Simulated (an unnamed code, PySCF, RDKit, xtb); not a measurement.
# Which structure has the formula AlF3?, part 2 of 2

Given the formula AlF3 and nothing else, which arrangement of the atoms is the most stable in the gas at 298.15 K, and what are its properties?

xtb, the unnamed code and PySCF; isolated molecules.

## 14. Electronic excitations (TD-B3LYP/def2-SVPD)

An in-house driver calls PySCF's response routines at TD-B3LYP/def2-SVPD; it has no typed input.

The program printed:

```text
coarse grid: 4888 points
cycle   1  E = -541.6935147345  dE =  1.546e-01  |g| = 9.351e-01  |ddm| = 2.175e+00
cycle   2  E = -541.3842256705  dE =  3.093e-01  |g| = 1.689e+00  |ddm| = 1.670e+00
cycle   3  E = -541.8460392107  dE = -4.618e-01  |g| = 1.744e-02  |ddm| = 1.014e+00
cycle   4  E = -541.8460889420  dE = -4.973e-05  |g| = 5.951e-03  |ddm| = 2.412e-02
cycle   5  E = -541.8460941149  dE = -5.173e-06  |g| = 1.091e-03  |ddm| = 4.493e-03
final grid: 46704 points
cycle   6  E = -541.9148147892  dE = -1.403e-05  |g| = 6.343e-03  |ddm| = 1.298e-02
cycle   7  E = -541.9148047057  dE =  1.008e-05  |g| = 1.025e-02  |ddm| = 8.881e-03
cycle   8  E = -541.9148212248  dE = -1.652e-05  |g| = 1.567e-04  |ddm| = 5.655e-03
cycle   9  E = -541.9148212268  dE = -2.061e-09  |g| = 9.974e-05  |ddm| = 1.246e-04
cycle  10  E = -541.9148212283  dE = -1.428e-09  |g| = 3.335e-05  |ddm| = 7.062e-05
cycle  11  E = -541.9148212285  dE = -1.814e-10  |g| = 1.946e-06  |ddm| = 2.306e-05
converged SCF energy = -541.9148212285

Static polarisability (au): isotropic 20.576, principal 18.988 21.370 21.371

Singlet excitations
state   eV       nm        f      main configurations
  1   8.2261    150.7   0.00000   H->L 0.99
  2   8.6913    142.7   0.00000   H-1->L 0.99
  3   8.6916    142.6   0.00000   H-2->L 0.99
  4   8.9921    137.9   0.06403   H-3->L 0.97
  5   8.9924    137.9   0.06403   H-4->L 0.97
  6   9.4417    131.3   0.15182   H-5->L 0.99
  7   9.6976    127.9   0.00000   H->L+1 0.99
  8   9.9309    124.8   0.01759   H-6->L 0.85

Triplet excitations (Tamm-Dancoff, eV): 8.0060 8.4286 8.4289
```

The roots found:

```csv
excited state,energy (eV),strength
1,8.226,0.0000
2,8.691,0.0000
3,8.692,0.0000
4,8.992,0.0640
5,8.992,0.0640
6,9.442,0.1518
7,9.698,0.0000
8,9.931,0.0176
```

## 15. NMR shieldings (GIAO PBE0/pcSseg-1)

An in-house driver calls PySCF's response routines at GIAO PBE0/pcSseg-1; it has no typed input.

The program printed:

```text
coarse grid: 4888 points
cycle   1  E = -541.5583668970  dE =  1.539e-01  |g| = 9.670e-01  |ddm| = 1.962e+00
cycle   2  E = -541.3781489168  dE =  1.802e-01  |g| = 1.502e+00  |ddm| = 1.221e+00
cycle   3  E = -541.7059697084  dE = -3.278e-01  |g| = 1.388e-02  |ddm| = 7.314e-01
cycle   4  E = -541.7059909149  dE = -2.121e-05  |g| = 5.425e-03  |ddm| = 9.737e-03
cycle   5  E = -541.7059941780  dE = -3.263e-06  |g| = 8.228e-04  |ddm| = 2.113e-03
final grid: 46704 points
cycle   6  E = -541.7481452017  dE = -3.237e-05  |g| = 2.902e-03  |ddm| = 8.443e-03
cycle   7  E = -541.7481443031  dE =  8.986e-07  |g| = 4.002e-03  |ddm| = 3.088e-03
cycle   8  E = -541.7481464728  dE = -2.170e-06  |g| = 1.966e-04  |ddm| = 1.742e-03
cycle   9  E = -541.7481464762  dE = -3.345e-09  |g| = 8.936e-05  |ddm| = 1.053e-04
cycle  10  E = -541.7481464770  dE = -7.744e-10  |g| = 4.525e-05  |ddm| = 5.017e-05
cycle  11  E = -541.7481464772  dE = -2.806e-10  |g| = 4.201e-06  |ddm| = 2.189e-05
converged SCF energy = -541.7481464772

GIAO shielding tensors (ppm)
atom      isotropic    diamagn.    paramagn.     s11        s22        s33       span
  0 Al     503.836     792.197    -288.361    424.224    543.636    543.649    119.424
  1 F      380.412     467.785     -87.373    331.316    347.686    462.235    130.919
  2 F      380.415     468.079     -87.664    331.322    347.685    462.238    130.916
  3 F      380.416     468.098     -87.683    331.321    347.690    462.236    130.915
```

Isotropic shieldings, averaged over atoms that the bond graph makes equivalent (absolute, not shifts):

```csv
atoms,shielding (ppm)
Al1,503.8
"F2, F3, F4",380.4
```

## 16. The cation at the same geometry (PBE0/def2-TZVPD)

Contents of input.yaml:

```yaml
crystal:
  periodic: [false, false, false]
  atoms:
    - symbol: Al
      position_ang: [-0.768820, 0.407524, 0.104170]
    - symbol: F
      position_ang: [-2.239525, 0.760450, 0.715571]
    - symbol: F
      position_ang: [-0.643193, -0.491342, -1.251417]
    - symbol: F
      position_ang: [0.576358, 0.953479, 0.848356]
basis:
  gaussian: {orbitals: def2-TZVPD}
total_charge: 1
magnetization: {spin_polarized: true, initial_magnetization: 1}
hamiltonian: {xc: pbe0}
```

Run with:

```sh
$ dft run input.yaml --threads 2 --pin off --max-ram 4350MiB --events-out events.jsonl --progress --plain --runs-dir runs
```

The program printed:

```text
Warning: RAYON_NUM_THREADS=2 ignored (pool sized by the plan → 2); use --threads N
Functional definition: PBE0
  name "PBE0"
  parameter a = 0.25
  parameter kappa = 0.804
  parameter beta = 0.06672455060314922
  exchange = (1 - a)*pbe_x(kappa = kappa, mu = beta*pi^2/3) + a*exact_x
  correlation = pbe_c(beta = beta)
885 factors; their error is unknown
mean field evaluation 1: about -14723.0895 eV, gradient 6.0e1 eV
mean field evaluation 2: about -14712.3782 eV, gradient 8.6e1 eV
mean field evaluation 4: about -14732.2840 eV, gradient 4.9e0 eV
mean field evaluation 8: about -14732.3660 eV, gradient 1.5e-1 eV
mean field evaluation 16: about -14732.4025 eV, gradient 9.1e-4 eV
mean field evaluation 32: about -14731.8353 eV, gradient 5.2e0 eV
mean field -14732.40248747 eV, -541.4058054336 hartree, gradient 2.5e-5 eV, S^2 0.759210; 3 other end points of the search recorded, 0 dependent functions left out
reference -14732.40252494 eV, -541.4058068104 hartree; 20, 19 occupied and 143, 144 virtual orbitals, 885 factors
Total energy: -14732.40252494 eV, -541.4058068104 hartree
```

Wall time 7.8 s (2 threads of Arm Neoverse V2, shared host).

Difference from the parent: 14.39 eV.

## 17. The anion at the same geometry (PBE0/def2-TZVPD)

Contents of input.yaml:

```yaml
crystal:
  periodic: [false, false, false]
  atoms:
    - {symbol: Al, position_ang: [-0.768820, 0.407524, 0.104170]}
    - {symbol: F, position_ang: [-2.239525, 0.760450, 0.715571]}
    - {symbol: F, position_ang: [-0.643193, -0.491342, -1.251417]}
    - {symbol: F, position_ang: [0.576358, 0.953479, 0.848356]}
basis:
  gaussian:
    orbitals: def2-TZVPD
total_charge: -1
magnetization:
  spin_polarized: true
  initial_magnetization: 1
hamiltonian:
  xc: {name: PBE0}
scf:
  lower_state_search: "off"
```

Run with:

```sh
$ dft run input.yaml --threads 2 --pin off --max-ram 4350MiB --events-out events.jsonl --progress --plain --runs-dir runs
```

The program printed, cut to the lines that bear on the results:

```text
Warning: RAYON_NUM_THREADS=2 ignored (pool sized by the plan → 2); use --threads N
Functional definition: PBE0
  name "PBE0"
[...]
885 factors; their error is unknown
[...]
mean field -14747.03182049 eV, -541.9434235057 hartree, gradient 7.2e-6 eV, S^2 0.751308; 0 other end points of the search recorded, 0 dependent functions left out
reference -14747.03185461 eV, -541.9434247597 hartree; 21, 20 occupied and 142, 143 virtual orbitals, 885 factors
Total energy: -14747.03185461 eV, -541.9434247597 hartree
Checks for a lower state left out: stability, starts, cluster_reference, orbital_swaps, neighbouring_geometries, increment
```

Wall time 2.4 s (2 threads of Arm Neoverse V2, shared host).

Parent less the species with the added electron: 0.24 eV.

## 18. The triplet at the same geometry (PBE0/def2-TZVPD)

Contents of input.yaml:

```yaml
crystal:
  periodic: [false, false, false]
  atoms:
    - symbol: Al
      position_ang: [-0.768820, 0.407524, 0.104170]
    - symbol: F
      position_ang: [-2.239525, 0.760450, 0.715571]
    - symbol: F
      position_ang: [-0.643193, -0.491342, -1.251417]
    - symbol: F
      position_ang: [0.576358, 0.953479, 0.848356]
basis:
  gaussian:
    orbitals: def2-TZVPD
magnetization:
  spin_polarized: true
  initial_magnetization: 2
hamiltonian:
  xc: {name: PBE0}
```

Run with:

```sh
$ dft run input.yaml --threads 2 --pin off --max-ram 4350MiB --events-out events.jsonl --progress --plain --runs-dir runs
```

The program printed:

```text
Warning: RAYON_NUM_THREADS=2 ignored (pool sized by the plan → 2); use --threads N
Functional definition: PBE0
  name "PBE0"
  parameter a = 0.25
  parameter kappa = 0.804
  parameter beta = 0.06672455060314922
  exchange = (1 - a)*pbe_x(kappa = kappa, mu = beta*pi^2/3) + a*exact_x
  correlation = pbe_c(beta = beta)
885 factors; their error is unknown
mean field evaluation 1: about -14736.4732 eV, gradient 2.8e1 eV
mean field evaluation 2: about -14734.6644 eV, gradient 3.9e1 eV
mean field evaluation 4: about -14738.5966 eV, gradient 3.5e0 eV
mean field evaluation 8: about -14738.6783 eV, gradient 1.7e-1 eV
mean field evaluation 16: about -14738.6784 eV, gradient 7.7e-5 eV
mean field evaluation 32: about -14738.5728 eV, gradient 5.3e0 eV
mean field -14738.67835686 eV, -541.6364393795 hartree, gradient 8.1e-6 eV, S^2 2.008632; 3 other end points of the search recorded, 0 dependent functions left out
reference -14738.67840707 eV, -541.6364412246 hartree; 21, 19 occupied and 142, 144 virtual orbitals, 885 factors
Total energy: -14738.67840707 eV, -541.6364412246 hartree
```

Run time: 8.4 s. Hardware: 2 threads of Arm Neoverse V2, shared host.

It lies 8.12 eV above the singlet.

## 19. Stability of the closed-shell solution (PBE0/def2-SVP)

Contents of start.xyz:

```xyz
4

Al    -0.768820     0.407524     0.104170
F     -2.239525     0.760450     0.715571
F     -0.643193    -0.491342    -1.251417
F      0.576358     0.953479     0.848356
```

Contents of calc.py:

```python
# [F][Al]([F])[F]
from pyscf import gto, dft

mol = gto.M(
    atom='start.xyz',
    verbose=3,
    max_memory=3100,
    charge=0,
    basis='def2-svp',
)

mf = dft.RKS(mol, xc='pbe0')
mf = mf.density_fit(auxbasis='def2-universal-jkfit')
mf.grids.level = 3
mf.max_cycle = 100
mf.kernel()
if not mf.converged:
    mf = mf.newton().run(mf.mo_coeff, mf.mo_occ)

etot = mf.e_tot
print('E(%s) = %.9f' % ('PBE0', etot))
mo_i, mo_e, stable_i, stable_e = mf.stability(internal=True, external=True, return_status=True)
print('stable: internal', stable_i, 'external', stable_e)
```

Run with:

```sh
$ OMP_NUM_THREADS=2 python calc.py
```

The program printed:

```text
converged SCF energy = -541.457697592429
E(PBE0) = -541.457697592
<class 'pyscf.df.df_jk.DFRKS'> wavefunction is stable in the internal stability analysis
<class 'pyscf.df.df_jk.DFRKS'> wavefunction is stable in the real -> complex stability analysis
<class 'pyscf.df.df_jk.DFRKS'> wavefunction is stable in the RHF/RKS -> UHF/UKS stability analysis
stable: internal True external True
```

## 20. Outcome

This closing draws on all 2 parts.

| quantity | value |
| --- | --- |
| lowest structure found | [F][Al]([F])[F], singlet, D3h |
| next finalist | [F][Al]([F])[F], triplet, 146.6 kcal/mol higher in G |
| share at equilibrium, among the finalists | 100.0 % |
| funnel | 17 starts, 1 minima at GFN2-xTB, 2 screening runs, 2 relaxed, 2 ranked |
| harmonic wavenumbers, lowest and highest (r2SCAN-D4/def2-TZVP) | 243 and 961 cm⁻¹ |
| rotational constants, same geometry | 0.2223, 0.2223, 0.1111 cm⁻¹ |
| dipole moment (PBE0/def2-TZVPD) | 0.00 D |
| HOMO energy (PBE0/def2-TZVPD) | -11.78 eV |
| LUMO energy (PBE0/def2-TZVPD) | -1.71 eV |
| HOMO–LUMO gap (PBE0/def2-TZVPD) | 10.08 eV |
| lowest excitation (TD-B3LYP/def2-SVPD) | 8.23 eV (f = 0.000) |
| lowest triplet excitation, same level, Tamm-Dancoff | 8.01 eV |
| vertical ionisation energy | 14.39 eV |
| vertical electron affinity | 0.24 eV |
| vertical triplet less singlet | +8.12 eV |

In words: `[F][Al]([F])[F]` comes out lowest. Among the finalists first place is clear (146.6 kcal/mol); structures outside the list aren't covered. r2SCAN-D4/def2-SVP, r2SCAN-D4/def2-TZVP, HF/def2-TZVPP and MP2/def2-TZVPP already put its bonding pattern lowest among the structures in one piece. A large T1 diagnostic among the finalists warns that one reference determinant may not suffice. It concerns: the finalist [F][Al]([F])[F] (triplet). The search is not exhaustive (a finite list of starts, one conformer a finalist), so a lower isomer can't be ruled out.
